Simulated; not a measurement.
# Ti4C: a trial structure relaxed, part 3 of 3

The task: take a trial cell of Ti4C to zero force and stress.

DFT PBE, scalar-relativistic, plane waves, PAW. The steps go on from the part before.

## (4) Spin check on a coarse mesh

File input.yaml:

```yaml
crystal:
  lattice:
    - [5.0820399424, 0.0, 0.0]
    - [0.0, 5.0820399424, 0.0]
    - [0.0, 0.0, 3.9373951331]
  atoms:
    - { symbol: Ti, position: [0.0, 0.5, 0.0], spin: 1.0 }
    - { symbol: Ti, position: [0.5, 0.0, 0.0], spin: 1.0 }
    - { symbol: Ti, position: [0.0, 0.0, 0.0], spin: 1.0 }
    - { symbol: Ti, position: [0.5, 0.5, 0.0], spin: 1.0 }
    - { symbol: C, position: [0.5, 0.5, 0.5] }
basis:
  ecutwfc: 420
kpoints:
  mp_grid: { grid: [4, 4, 4] }
hamiltonian:
  xc: pbe
scf:
  occupations: { method: gaussian, width: 0.1 }
  lower_state_search: "off"
output:
  forces: true
  stress: true
  eigenvalues: true
  populations: true
magnetization:
  spin_polarized: true
```

The run is started by

```sh
$ dft run input.yaml --threads 1 --pin off --max-ram 2560MiB --backend cpu --events-out ev --progress --plain --runs-dir out
```

The program printed, cut to the lines that bear on the results:

```text
[...]
SCF converged after 31 iterations
Magnetization: 0.0000 μB (26.0000 up, 26.0000 down)
Absolute magnetization: 0.0000 μB (∫|ρ↑−ρ↓|, with the PAW one-centre terms)
Spin contamination: 0.0000 ħ² per cell (⟨S²⟩ above its minimum at these occupations)
[...]
        0.000000       0.321317       0.000000
        0.000000       0.000000       0.051225
  P = ⅓ Tr σ = 0.2313 GPa (2.313 kbar)
--- Band table (eV; the first three rows and the last of 36) ---
[...]
--- Löwdin populations: 5 sites ---
  site symbol       q [e]    m [muB]
     0     Ti     11.6715     0.0000
     1     Ti     11.6715     0.0000
     2     Ti     11.7829     0.0000
     3     Ti     11.7259     0.0000
     4      C      4.8237    -0.0000
  spilling = 0.006239 (of n_electrons = 52.000000)
```

It took 33 s on 1 thread of Intel Xeon at 2.70GHz, shared host; peak memory 0.44 GiB.

Per atom:

```tsv
atom	Löwdin electrons
Ti1	11.67
Ti2	11.67
Ti3	11.78
Ti4	11.73
C5	4.82
```

The Löwdin counts miss 0.32 of the 52 electrons, which the atomic orbitals do not span, so they are no charges.

The same cell is solved with trial moments on Ti. The largest site moment that stays is 0.00 μB and the cell's total 0.00 μB. The workflow keeps spin only above 0.25 μB on a site, so the next run goes without spin.

## (5) Final relaxation

The end of the coarse run is made exact in the group found at a tolerance of 0.06 Å and reduced to its primitive cell.

File input.yaml:

```yaml
crystal:
  lattice:
    - [5.0820399424, 0.0, 0.0]
    - [0.0, 5.0820399424, 0.0]
    - [0.0, 0.0, 3.9373951331]
  atoms:
    - { symbol: Ti, position: [0.0, 0.5, 0.0] }
    - { symbol: Ti, position: [0.5, 0.0, 0.0] }
    - { symbol: Ti, position: [0.0, 0.0, 0.0] }
    - { symbol: Ti, position: [0.5, 0.5, 0.0] }
    - { symbol: C, position: [0.5, 0.5, 0.5] }
basis:
  ecutwfc: 420
kpoints:
  mp_grid: { grid: [8, 8, 10] }
hamiltonian:
  xc: pbe
scf:
  occupations: { method: gaussian, width: 0.1 }
output:
  forces: true
  stress: true
  eigenvalues: true
  write_density: true
  write_potential: true
  elf: true
  volumetric_format: npy
relax:
  adjacent_minimum: "off"
  f_tol: 0.01
  max_steps: 80
  cell: { stress_tol: 0.05 }
```

The run is started by

```sh
$ dft run input.yaml --threads 1 --pin off --max-ram 2560MiB --backend cpu --events-out ev --progress --plain --runs-dir out
```

The program printed, cut to the lines that bear on the results:

```text
Warning: RAYON_NUM_THREADS=1 ignored (pool sized by the plan → 1); use --threads N
[...]
[... 4 set-up lines as earlier in the session ...]
[...]
Crystal: 5 atoms, lattice volume = 101.692 Å³
[...]
  cell:  # Å, volume = 102.4133 Å³
    - [5.084030682346924, 6.552899871275306e-36, 0.0]
    - [6.552899871275306e-36, 5.084030682346924, 0.0]
    - [0.0, 0.0, 3.9622348042974305]
  atoms:
    - { symbol: Ti, position: [5.181201595590836e-37, 0.5, 0.0] }
    - { symbol: Ti, position: [0.5, -1.8800360075429607e-36, 0.0] }
    - { symbol: Ti, position: [1.4063261473746558e-36, -1.880036007542961e-36, 0.0] }
    - { symbol: Ti, position: [0.5, 0.5, 0.0] }
    - { symbol: C, position: [0.5, 0.5, 0.5000000000000001] }
```

Run time: 1.7 min. Hardware: 1 thread of Intel Xeon at 2.70GHz, shared host; peak memory 0.54 GiB.

The steps of the relaxation:

| step | energy from step 1 (eV/cell) | largest force component (eV/Å) | pressure (GPa) | volume (Å³) |
| --- | --- | --- | --- | --- |
| 1 | 0.0000 | 0.0000 | 0.48 | 101.69 |
| 2 | -0.0018 | 0.0000 | 0.14 | 102.19 |
| 3 | -0.0021 | 0.0000 | -0.02 | 102.41 |
| 4 | -0.0024 | 0.0000 | -0.01 | 102.41 |

Step 1 is the start. Step 4 repeats the geometry before it on a plane-wave basis chosen anew for that cell, so its energy need not be comparable with the rows above.

|  | before | after | change |
| --- | --- | --- | --- |
| a (Å) | 5.082 | 5.084 | 0.0 % |
| b (Å) | 5.082 | 5.084 | 0.0 % |
| c (Å) | 3.937 | 3.962 | +0.6 % |
| volume (Å³/atom) | 20.34 | 20.48 | +0.7 % |
| shortest distance (Å) | 1.969 | 1.981 | +0.6 % |
| space group (0.01 Å) | P4/mmm | P4/mmm | same |

The run keeps the 16 symmetry operations of the start, so it could not have lowered the symmetry.

Density in a lattice plane of the grid's cell (edges 5.08 and 3.96 Å, at 0.500 of the third edge), which holds Ti and C.

Ten even steps from ' ' (0.04 e/Å³) to '@' (10.31 e/Å³):
```
%%##++::          ::++%%%%%%++::          ::++##
++==::..          ..::==++==::..          ..::==
....                  ......                  ..
                                                
                        ..                      
                      ......                    
                    ..........                  
                    ..........                  
                    ..........                  
                      ......                    
                        ..                      
                                                
....                  ......                  ..
++==::..          ..::==++==::..          ..::==
%%##++::          ::++%%%%%%++::          ::++##
@@@@**--..        --**@@@@@@**--        ..--**@@
```
Columns run along the first of these edges and rows up along the second, over one cell in 24 and 16 even steps from the bottom left corner. Atoms in the plane (fractional): Ti at (0.00, 0.00), Ti at (0.50, 0.00), C at (0.50, 0.50).

ELF in the same plane.

Ten even steps from ' ' (0.00) to '@' (0.84):
```
::==****==::::::--****==::==****--::::::==****==
####**==::::::..::--**######**--::..::::::==**##
**++--......::......--==++==--......::......--++
....    ..::------------==------------::..    ..
        ..--==++**%%%%@@@@@@%%%%**++==--..      
      ..::--++**%%@@@@@@@@@@@@@@%%**++--::..    
  ......::--++##%%@@%%++==++%%@@%%##++--::......
........::--++##%%%%++..  ..++%%%%##++--::......
  ......::--++##%%@@%%++==++%%@@%%##++--::......
      ..::--++**%%@@@@@@@@@@@@@@%%**++--::..    
        ..--==++**%%%%@@@@@@%%%%**++==--..      
....    ..::------------==------------::..    ..
**++--......::......--==++==--......::......--++
####**==::::::..::--**######**--::..::::::==**##
::==****==::::::--****==::==****--::::::==****==
  ..++##++--::::++##**..  ..**##++::::--++##++..
```
Columns run along the first of these edges and rows up along the second, over one cell in 24 and 16 even steps from the bottom left corner. Atoms in the plane (fractional): Ti at (0.00, 0.00), Ti at (0.50, 0.00), C at (0.50, 0.50).

Both are smooth fields of the valence electrons: close to the nuclei they are not physical.

Outside the cores ELF peaks at 0.90 in the shell around C, 0.6 Å from C; 0.66 between the atoms, 1.7 Å from Ti.

## (6) The same system, input altered

Changes to input.yaml since step 5:

```diff
@@ -18,11 +18,8 @@
 scf:
-  occupations: { method: gaussian, width: 0.1 }
+  occupations: { method: fermi_dirac, width: 5.0 }
+  max_iter: 80
 output:
   forces: true
+  eigenvalues: true
   stress: true
-  eigenvalues: true
-  write_density: true
-  write_potential: true
-  elf: true
-  volumetric_format: npy
 relax:
```

The run is started by

```sh
$ dft run input.yaml --threads 1 --pin off --max-ram 2560MiB --backend cpu --events-out ev --progress --plain --runs-dir out
```

The program printed:

```text
Warning: RAYON_NUM_THREADS=1 ignored (pool sized by the plan → 1); use --threads N
The last accepted step is kept in <dir> (removed where the run ends without a failure and the disk answers)
band count auto-derived: 213 (N_el = 52.0; filled up to band 26; 32 by the electrons, moments and atoms)
[... 9 set-up lines as earlier in the session ...]
Crystal: 5 atoms, lattice volume = 101.692 Å³
Basis set: ecut = 420 eV, 2005 PW (Γ), exchange–correlation on 72×72×54 points (8 copies of the dense FFT grid, shifted against one another)
Bands: 213, of which v1, the nominal top of the filled ones, is band 26 counted from 1 (25 counted from 0)
[... 1 set-up line as earlier in the session ...]
Space group: P4/mmm (ITA 123), of the structure as read, at distance tolerance 4.7e-5 Å
k-points: 90 of 640
[... 8 set-up lines as earlier in the session ...]
SCF iter   1: F=—  HF=-10385.240450 eV  |F-HF|=—  |Δ(HF+E_count)|=         —  Δρ=8.93e-2  dr2=1.36e1  ethr=1.77e-3  ⟨swp⟩=4.2  Hψ=70405  notcnv=0
preconditioner: auto → Kerker (q_TF=auto, 2.440 Å⁻¹)  [metal: Δε(μ)=0.022 eV  Ē_g=46.037 eV  σ=5.000 eV  W_gap=0.00  n_scr=26 (ndim 8)  ℏωp=16.5 eV  f_vac=0.000  D(μ)=2.64/eV (n_scr^D=18)]
SCF iter   2: F=—  HF=-10383.051779 eV  |F-HF|=—  |Δ(HF+E_count)|=    2.19e0  Δρ=4.58e-2  dr2=4.53e0  ethr=1.77e-3  ⟨swp⟩=1.0  Hψ=22050  notcnv=0
SCF iter   3: F=—  HF=-10382.090928 eV  |F-HF|=—  |Δ(HF+E_count)|=   9.61e-1  Δρ=9.14e-3  dr2=2.41e-1  ethr=1.77e-3  ⟨swp⟩=1.0  Hψ=19170  notcnv=0
SCF iter   4: F=—  HF=-10382.046513 eV  |F-HF|=—  |Δ(HF+E_count)|=   4.44e-2  Δρ=3.27e-3  dr2=2.34e-2  ethr=4.64e-4  ⟨swp⟩=1.0  Hψ=22050  notcnv=0
SCF iter   5: F=—  HF=-10382.041481 eV  |F-HF|=—  |Δ(HF+E_count)|=   5.03e-3  Δρ=7.94e-4  dr2=1.36e-3  ethr=4.49e-5  ⟨swp⟩=1.0  Hψ=19170  notcnv=0
SCF iter   6: F=—  HF=-10382.041343 eV  |F-HF|=—  |Δ(HF+E_count)|=   1.38e-4  Δρ=2.07e-4  dr2=8.97e-5  ethr=2.62e-6  ⟨swp⟩=1.0  Hψ=19170  notcnv=0
SCF iter   7: F=—  HF=-10382.041150 eV  |F-HF|=—  |Δ(HF+E_count)|=   1.93e-4  Δρ=6.81e-5  dr2=7.43e-6  ethr=1.73e-7  ⟨swp⟩=1.0  Hψ=19170  notcnv=0
SCF iter   8: F=—  HF=-10382.041150 eV  |F-HF|=—  |Δ(HF+E_count)|=   1.45e-7  Δρ=2.27e-5  dr2=6.12e-7  ethr=1.43e-8  ⟨swp⟩=1.3  Hψ=19516  notcnv=0
SCF iter   9: F=-10382.041150 eV  HF=-10382.041150 eV  |F-HF|=5.87e-9  |Δ(HF+E_count)|=   9.21e-8  Δρ=6.17e-6  dr2=4.40e-8  ethr=1.92e-10  ⟨swp⟩=6.9  Hψ=69720  notcnv=0
SCF 1 converged in 9 iterations: F = -10382.041150 eV  dr2 = 4.40e-8
relax step   1: F+E_penalty+E_count = -10382.04115037 eV  Δ(F+E_penalty+E_count) = +0.000e0 eV  max|allowed force component| = 1.647e-28 eV/Å  Δτ_max = 0.0000 Å  P = +78.075 GPa  Ω = 101.692 Å³  (9 SCF iters, dr2 threshold 1.00e-7 eV, accepted)
Crystal: 5 atoms, lattice volume = 115.812 Å³
Basis set: ecut = 420 eV, 2221 PW (Γ), exchange–correlation on 72×72×54 points (8 copies of the dense FFT grid, shifted against one another)
[... 2 set-up lines as earlier in the session ...]
iter 1 solved again at ethr=5.58e-4 eV; its pass at ethr=3.10e-3 eV (dr2=2.90e-1 eV) is discarded
SCF iter   1: F=—  HF=-10388.329223 eV  |F-HF|=—  |Δ(HF+E_count)|=         —  Δρ=1.05e-2  dr2=2.88e-1  ethr=5.58e-4  ⟨swp⟩=1.0  Hψ=91508  notcnv=0
preconditioner: auto → Kerker (q_TF=auto, 2.387 Å⁻¹)  [metal: Δε(μ)=0.031 eV  Ē_g=42.576 eV  σ=5.000 eV  W_gap=0.00  n_scr=30 (ndim 8)  ℏωp=15.5 eV  f_vac=0.000  D(μ)=2.64/eV (n_scr^D=18)]
SCF iter   2: F=—  HF=-10388.283693 eV  |F-HF|=—  |Δ(HF+E_count)|=   4.55e-2  Δρ=6.52e-3  dr2=1.35e-1  ethr=5.54e-4  ⟨swp⟩=1.0  Hψ=19202  notcnv=0
SCF iter   3: F=—  HF=-10388.241983 eV  |F-HF|=—  |Δ(HF+E_count)|=   4.17e-2  Δρ=1.63e-3  dr2=1.00e-2  ethr=2.60e-4  ⟨swp⟩=1.0  Hψ=19170  notcnv=0
SCF iter   4: F=—  HF=-10388.239469 eV  |F-HF|=—  |Δ(HF+E_count)|=   2.51e-3  Δρ=6.21e-4  dr2=7.00e-4  ethr=1.93e-5  ⟨swp⟩=1.0  Hψ=19170  notcnv=0
SCF iter   5: F=—  HF=-10388.239436 eV  |F-HF|=—  |Δ(HF+E_count)|=   3.26e-5  Δρ=1.41e-4  dr2=3.99e-5  ethr=1.35e-6  ⟨swp⟩=1.0  Hψ=19170  notcnv=0
SCF iter   6: F=—  HF=-10388.239857 eV  |F-HF|=—  |Δ(HF+E_count)|=   4.21e-4  Δρ=3.56e-5  dr2=2.92e-6  ethr=7.67e-8  ⟨swp⟩=1.9  Hψ=19252  notcnv=0
SCF iter   7: F=-10388.239857 eV  HF=-10388.239857 eV  |F-HF|=7.32e-8  |Δ(HF+E_count)|=   2.23e-7  Δρ=1.08e-5  dr2=2.71e-7  ethr=9.62e-10  ⟨swp⟩=7.2  Hψ=80717  notcnv=0
SCF 2 converged in 7 iterations: F = -10388.239857 eV  dr2 = 2.71e-7
relax step   2: F+E_penalty+E_count = -10388.23985671 eV  Δ(F+E_penalty+E_count) = -6.199e0 eV  max|allowed force component| = 1.347e-28 eV/Å  Δτ_max = 0.0000 Å  P = +61.575 GPa  Ω = 115.812 Å³  energy of the carried Pulay correction = -7.276e-3 eV  (7 SCF iters, dr2 threshold 5.00e-7 eV, accepted)
Crystal: 5 atoms, lattice volume = 131.680 Å³
Basis set: ecut = 420 eV, 2547 PW (Γ), exchange–correlation on 72×72×54 points (8 copies of the dense FFT grid, shifted against one another)
iter 1 solved again at ethr=4.97e-4 eV; its pass at ethr=3.10e-3 eV (dr2=2.58e-1 eV) is discarded
SCF iter   1: F=—  HF=-10393.790869 eV  |F-HF|=—  |Δ(HF+E_count)|=         —  Δρ=9.28e-3  dr2=2.56e-1  ethr=4.97e-4  ⟨swp⟩=1.0  Hψ=93086  notcnv=0
preconditioner: auto → Kerker (q_TF=auto, 2.337 Å⁻¹)  [metal: Δε(μ)=0.014 eV  Ē_g=41.049 eV  σ=5.000 eV  W_gap=0.00  n_scr=30 (ndim 8)  ℏωp=14.5 eV  f_vac=0.000  D(μ)=2.71/eV (n_scr^D=18)]
SCF iter   2: F=—  HF=-10393.749274 eV  |F-HF|=—  |Δ(HF+E_count)|=   4.16e-2  Δρ=5.66e-3  dr2=1.18e-1  ethr=4.93e-4  ⟨swp⟩=1.0  Hψ=19170  notcnv=0
SCF iter   3: F=—  HF=-10393.713705 eV  |F-HF|=—  |Δ(HF+E_count)|=   3.56e-2  Δρ=1.46e-3  dr2=9.92e-3  ethr=2.28e-4  ⟨swp⟩=1.0  Hψ=19170  notcnv=0
SCF iter   4: F=—  HF=-10393.711117 eV  |F-HF|=—  |Δ(HF+E_count)|=   2.59e-3  Δρ=5.51e-4  dr2=7.03e-4  ethr=1.91e-5  ⟨swp⟩=1.0  Hψ=19170  notcnv=0
SCF iter   5: F=—  HF=-10393.711094 eV  |F-HF|=—  |Δ(HF+E_count)|=   2.23e-5  Δρ=1.27e-4  dr2=3.84e-5  ethr=1.35e-6  ⟨swp⟩=1.0  Hψ=19170  notcnv=0
SCF iter   6: F=—  HF=-10393.712115 eV  |F-HF|=—  |Δ(HF+E_count)|=   1.02e-3  Δρ=3.21e-5  dr2=2.96e-6  ethr=7.38e-8  ⟨swp⟩=2.0  Hψ=19292  notcnv=0
SCF iter   7: F=-10393.712115 eV  HF=-10393.712115 eV  |F-HF|=6.08e-8  |Δ(HF+E_count)|=   2.68e-7  Δρ=9.81e-6  dr2=2.81e-7  ethr=9.62e-10  ⟨swp⟩=8.5  Hψ=79143  notcnv=0
SCF 3 converged in 7 iterations: F = -10393.712115 eV  dr2 = 2.81e-7
relax step   3: F+E_penalty+E_count = -10393.71211521 eV  Δ(F+E_penalty+E_count) = -5.472e0 eV  max|allowed force component| = 1.546e-29 eV/Å  Δτ_max = 0.0000 Å  P = +48.739 GPa  Ω = 131.680 Å³  energy of the carried Pulay correction = -1.440e-2 eV  (7 SCF iters, dr2 threshold 5.00e-7 eV, accepted)
Crystal: 5 atoms, lattice volume = 149.021 Å³
Basis set: ecut = 420 eV, 2907 PW (Γ), exchange–correlation on 72×72×54 points (8 copies of the dense FFT grid, shifted against one another)
```

It took 6.7 min on 1 thread of Intel Xeon at 2.70GHz, shared host.

## (7) Why it ended so

The run was stopped at its time limit. It gives no final result.

In the input, scf.occupations.method is fermi_dirac; scf.occupations.width is 5.0. The width is far wider than usual, so occupations near the Fermi level are blurred and the entropy term grows. A Fermi-Dirac width of 5 eV is an electron temperature of 58000 K.

Remedy: set scf.occupations.method to gaussian and scf.occupations.width to 0.1.

## (8) Results

This closing draws on all 3 parts. Changes of volume or cell count from the first structure of part 1.

| quantity | value |
| --- | --- |
| symmetry at the end (tolerance 0.05 Å) | space group P4/mmm (No. 123) |
| conventional cell | a = 5.084 Å, b = 5.084 Å, c = 3.962 Å, α = 90.00°, β = 90.00°, γ = 90.00° |
| volume | 20.48 Å³/atom |
| energy over the elements | +1.60 eV/atom |
| gap on the mesh | none (metal) |

In words: The space group P4/mmm (No. 123) is kept, and the volume per atom grows by 108.4 % from the first guess. The formation energy is positive, so the separate elements lie lower. No finished test with a distortion of lower symmetry is shown, so the end may be a saddle point. Other magnetic orders were not searched.
